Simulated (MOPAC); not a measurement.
**One shape, several levels: SiHSeCl2 (SMILES Cl[Si](Cl)[SeH])**

Aim: a comparison of 5 runs (AM1, MNDO, PM6, PM7, PM7-HH) of SiHSeCl2. 

The results are computed with MOPAC 23.2.5.

4 further runs of the same task are left out: 3 that didn't finish, 1 set aside as unsound or not needed.

## 1. The system as given

The species is SiHSeCl2 (5 atoms), meant as a doublet with charge 0. As SMILES, `Cl[Si](Cl)[SeH]`. The coordinates come from a PBE0-D4/def2-TZVP relaxation. This is one conformer, not always the lowest.

Bond lengths: Cl1–Si2 2.057 Å, Si2–Cl3 2.051 Å, Si2–Se4 2.274 Å, Se4–H5 1.470 Å. Angles: Cl1–Si2–Cl3 109.3°, Cl1–Si2–Se4 112.6°, Cl3–Si2–Se4 105.5°, Si2–Se4–H5 91.1°.

## 2. Energy and gradient at AM1 (run 1)

run.mop

```
AM1 DOUBLET DISP BONDS 1SCF GRADIENTS THREADS=1 AUX(PRECISION=6)


Cl 0.894500 1 0.032400 1 1.914100 1
Si -0.006200 1 -0.719500 1 0.224600 1
Cl 1.355300 1 -1.834300 1 -0.829600 1
Se -0.687500 1 0.914800 1 -1.202000 1
H -1.506200 1 1.533000 1 -0.148600 1
```

Started as:

```bash
$ mopac run.mop
```

run.out:

```text
MOPAC v23.2.5
AM1 CALCULATION RESULTS
[...]
           Empirical Formula: H Cl2 Si Se  =     5 atoms
      MOLECULAR POINT GROUP   :   C1
[...]
     SCF FIELD WAS ACHIEVED
[...]
                              SUM =        -55.84373 KCAL/MOL = FINAL HEAT OF FORMATION
          TOTAL ENERGY            =       -992.57081 EV
          ELECTRONIC ENERGY       =      -2086.02963 EV
          CORE-CORE REPULSION     =       1093.45882 EV
          COSMO AREA              =        137.76 SQUARE ANGSTROMS
          COSMO VOLUME            =        133.13 CUBIC ANGSTROMS
          GRADIENT NORM           =         56.21602          =       25.14057 PER ATOM
          IONIZATION POTENTIAL    =          8.669191 EV
          ALPHA SOMO LUMO (EV)    =         -8.669 -2.524
          BETA  SOMO LUMO (EV)    =         -8.937 -2.049
          NO. OF ALPHA ELECTRONS  =         13
          NO. OF BETA  ELECTRONS  =         12
          MOLECULAR WEIGHT        =        178.9594         POINT GROUP:  C1
[...]
              NET ATOMIC CHARGES AND DIPOLE CONTRIBUTIONS
  ATOM NO.   TYPE          CHARGE      No. of ELECS.   s-Pop       p-Pop
    1         Cl          -0.256711        7.2567     1.97987     5.27684
    2         Si           0.584210        3.4158     1.03796     2.37783
    3         Cl          -0.240406        7.2404     1.97948     5.26093
    4         Se          -0.110254        6.1103     1.97425     4.13601
    5          H           0.023160        0.9768     0.97684
 DIPOLE           X         Y         Z       TOTAL
 POINT-CHG.    -2.489    -0.255    -0.152     2.506
 HYBRID         0.798     0.336     0.609     1.059
 SUM           -1.691     0.082     0.457     1.754
[...]
                    (S**2)  =    0.763344
[...]
 * JOB ENDED NORMALLY *
[...]
```

It took 0.04 s on 1 thread of Arm Neoverse N1, shared host.

## 3. Energy and gradient at MNDO (run 2)

job.mop

```
1SCF DISP DOUBLET BONDS GRADIENTS MNDO AUX(PRECISION=6) THREADS=1
Cl2HSeSi

Cl 0.894500 1 0.032400 1 1.914100 1
Si -0.006200 1 -0.719500 1 0.224600 1
Cl 1.355300 1 -1.834300 1 -0.829600 1
Se -0.687500 1 0.914800 1 -1.202000 1
H -1.506200 1 1.533000 1 -0.148600 1
```

Started as:

```bash
$ mopac job.mop
```

job.out:

```text
MOPAC v23.2.5
MNDO CALCULATION RESULTS
[...]
           Empirical Formula: H Cl2 Si Se  =     5 atoms
      MOLECULAR POINT GROUP   :   C1
[...]
     SCF FIELD WAS ACHIEVED
[...]
                              SUM =        -53.06389 KCAL/MOL = FINAL HEAT OF FORMATION
          TOTAL ENERGY            =       -980.17437 EV
          ELECTRONIC ENERGY       =      -2097.78691 EV
          CORE-CORE REPULSION     =       1117.61255 EV
          COSMO AREA              =        137.76 SQUARE ANGSTROMS
          COSMO VOLUME            =        133.13 CUBIC ANGSTROMS
          GRADIENT NORM           =         19.86235          =       8.88271 PER ATOM
          IONIZATION POTENTIAL    =          9.575639 EV
          ALPHA SOMO LUMO (EV)    =         -9.576 -2.128
          BETA  SOMO LUMO (EV)    =        -10.001 -1.955
          NO. OF ALPHA ELECTRONS  =         13
          NO. OF BETA  ELECTRONS  =         12
          MOLECULAR WEIGHT        =        178.9594         POINT GROUP:  C1
[...]
              NET ATOMIC CHARGES AND DIPOLE CONTRIBUTIONS
  ATOM NO.   TYPE          CHARGE      No. of ELECS.   s-Pop       p-Pop
    1         Cl          -0.431909        7.4319     1.98740     5.44451
    2         Si           1.155227        2.8448     1.23740     1.60737
    3         Cl          -0.426908        7.4269     1.98747     5.43944
    4         Se          -0.348176        6.3482     1.91840     4.42978
    5          H           0.051767        0.9482     0.94823
 DIPOLE           X         Y         Z       TOTAL
 POINT-CHG.    -3.894    -1.447     0.950     4.261
 HYBRID         1.185     0.378     0.482     1.334
 SUM           -2.709    -1.069     1.431     3.245
[...]
                    (S**2)  =    0.753197
[...]
 * JOB ENDED NORMALLY *
[...]
```

It took 0.04 s on 1 thread of Arm Neoverse N1, shared host.

## 4. Energy and gradient at PM6 (run 3)

calc.mop

```
PM6 BONDS DISP GRADIENTS 1SCF AUX(PRECISION=9) THREADS=1
PM6 gradient
Cl[Si](Cl)[SeH]
Cl     0.894500 +1     0.032400 +1     1.914100 +1
Si    -0.006200 +1    -0.719500 +1     0.224600 +1
Cl     1.355300 +1    -1.834300 +1    -0.829600 +1
Se    -0.687500 +1     0.914800 +1    -1.202000 +1
H     -1.506200 +1     1.533000 +1    -0.148600 +1
```

Started as:

```bash
$ mopac calc.mop
```

calc.out:

```text
MOPAC v23.2.5
PM6 CALCULATION RESULTS
[...]
           Empirical Formula: H Cl2 Si Se  =     5 atoms
      MOLECULAR POINT GROUP   :   C1
[...]
     SCF FIELD WAS ACHIEVED
[...]
                              SUM =        -49.67787 KCAL/MOL = FINAL HEAT OF FORMATION
          TOTAL ENERGY            =       -738.75109 EV
          ELECTRONIC ENERGY       =      -1731.55811 EV
          CORE-CORE REPULSION     =        992.80702 EV
          COSMO AREA              =        137.76 SQUARE ANGSTROMS
          COSMO VOLUME            =        133.13 CUBIC ANGSTROMS
          GRADIENT NORM           =         35.62379          =       15.93144 PER ATOM
          IONIZATION POTENTIAL    =          7.778349 EV
          ALPHA SOMO LUMO (EV)    =         -7.778 -1.391
          BETA  SOMO LUMO (EV)    =         -9.475 -2.366
          NO. OF ALPHA ELECTRONS  =         13
          NO. OF BETA  ELECTRONS  =         12
          MOLECULAR WEIGHT        =        178.9594         POINT GROUP:  C1
[...]
              NET ATOMIC CHARGES AND DIPOLE CONTRIBUTIONS
  ATOM NO.   TYPE          CHARGE      No. of ELECS.   s-Pop       p-Pop       d-Pop
    1         Cl          -0.194228        7.1942     1.99404     5.19816     0.00203
    2         Si           0.354192        3.6458     1.46272     1.57193     0.61117
    3         Cl          -0.182093        7.1821     1.99399     5.18602     0.00208
    4         Se          -0.085236        6.0852     1.99153     4.09371
    5          H           0.107365        0.8926     0.89264
 DIPOLE           X         Y         Z       TOTAL
 POINT-CHG.    -2.526     0.766    -0.263     2.652
 HYBRID         0.398     0.076     0.340     0.529
 SUM           -2.128     0.842     0.078     2.290
[...]
                    (S**2)  =    0.757283
[...]
 * JOB ENDED NORMALLY *
[...]
```

It took 0.06 s on 1 thread of Arm Neoverse N1, shared host.

Run 4 isn't shown in full; the table further down has it.

## 5. Energy and forces at PM7-HH (COSMO thf) (run 5)

calc.py

```python
from ase.calculators.mopac import MOPAC
from ase import Atoms

mol = Atoms(
    ['Cl', 'Si', 'Cl', 'Se', 'H'],
    positions=[
        [0.894500, 0.032400, 1.914100],
        [-0.006200, -0.719500, 0.224600],
        [1.355300, -1.834300, -0.829600],
        [-0.687500, 0.914800, -1.202000],
        [-1.506200, 1.533000, -0.148600],
    ],
)
calc = MOPAC(label="job", method="PM7-HH", task="1SCF GRADIENTS PULAY SCFCRT=1D-7 ITRY=100 PL DAMP=0.2 EPS=7.43 AUX(PRECISION=9) THREADS=1 UHF DOUBLET", relscf=1)
mol.calc = calc
e = mol.get_potential_energy()
print(f"heat of formation: {e:.6f} eV")
print("heat of formation (kcal/mol): %.4f" % (calc.get_final_heat_of_formation() / 0.0433641153))
```

Started as:

```bash
$ export ASE_MOPAC_COMMAND="mopac PREFIX.mop > /dev/null 2>&1"
$ python calc.py
```

Output:

```text
heat of formation: -3.863991 eV
heat of formation (kcal/mol): -89.1057
```

The calculator wrote job.mop:

```
PM7-HH 1SCF GRADIENTS PULAY SCFCRT=1D-7 ITRY=100 PL DAMP=0.2 EPS=7.43 AUX(PRECISION=9) THREADS=1 UHF DOUBLET DISP RELSCF=1 
Title: ASE calculation

 Cl 0.8945 1 0.0324 1 1.9141 1
 Si -0.0062 1 -0.7195 1 0.2246 1
 Cl 1.3553 1 -1.8343 1 -0.8296 1
 Se -0.6875 1 0.9148 1 -1.202 1
 H  -1.5062 1 1.533 1 -0.1486 1
```

Wall time 0.28 s (1 thread of Arm Neoverse N1, shared host).

## 6. Overview of the runs

```csv
run,level,keywords,dielectric constant,heat of formation (kcal/mol),dipole moment (D),HOMO energy (eV),LUMO energy (eV),wall time
1,AM1,BONDS DISP,–,-55.84,1.75,-8.67,-2.52,0.04 s
2,MNDO,BONDS DISP,–,-53.06,3.24,-9.58,-2.13,0.04 s
3,PM6,BONDS DISP,–,-49.68,2.29,-7.78,-2.37,0.06 s
4,PM7,BONDS DISP,–,-85.69,3.06,-8.84,-2.36,0.06 s
5,PM7-HH (COSMO thf),PL PULAY,7.43,-89.11,3.97,-8.65,–,0.28 s
```

## 7. Results

| quantity | value |
| --- | --- |
| run 5: total energy | -29.80427 Eh |
| run 5: dipole moment | 3.97 D |
| run 5: HOMO energy (over α and β) | -8.65 eV |
| run 5: dispersion energy | -0.66 kJ/mol |
| run 5: heat of formation at this unrelaxed shape | -89.1 kcal/mol |
| run 5: ⟨S²⟩ | 0.753 |
| run 5: largest force on an atom | 2.703 eV/Å |

The dipole moment (its size) runs from 1.75 D (AM1) to 3.97 D (PM7-HH). The two ends differ in method and solvent. All runs together took 0.48 s, the longest 0.28 s.
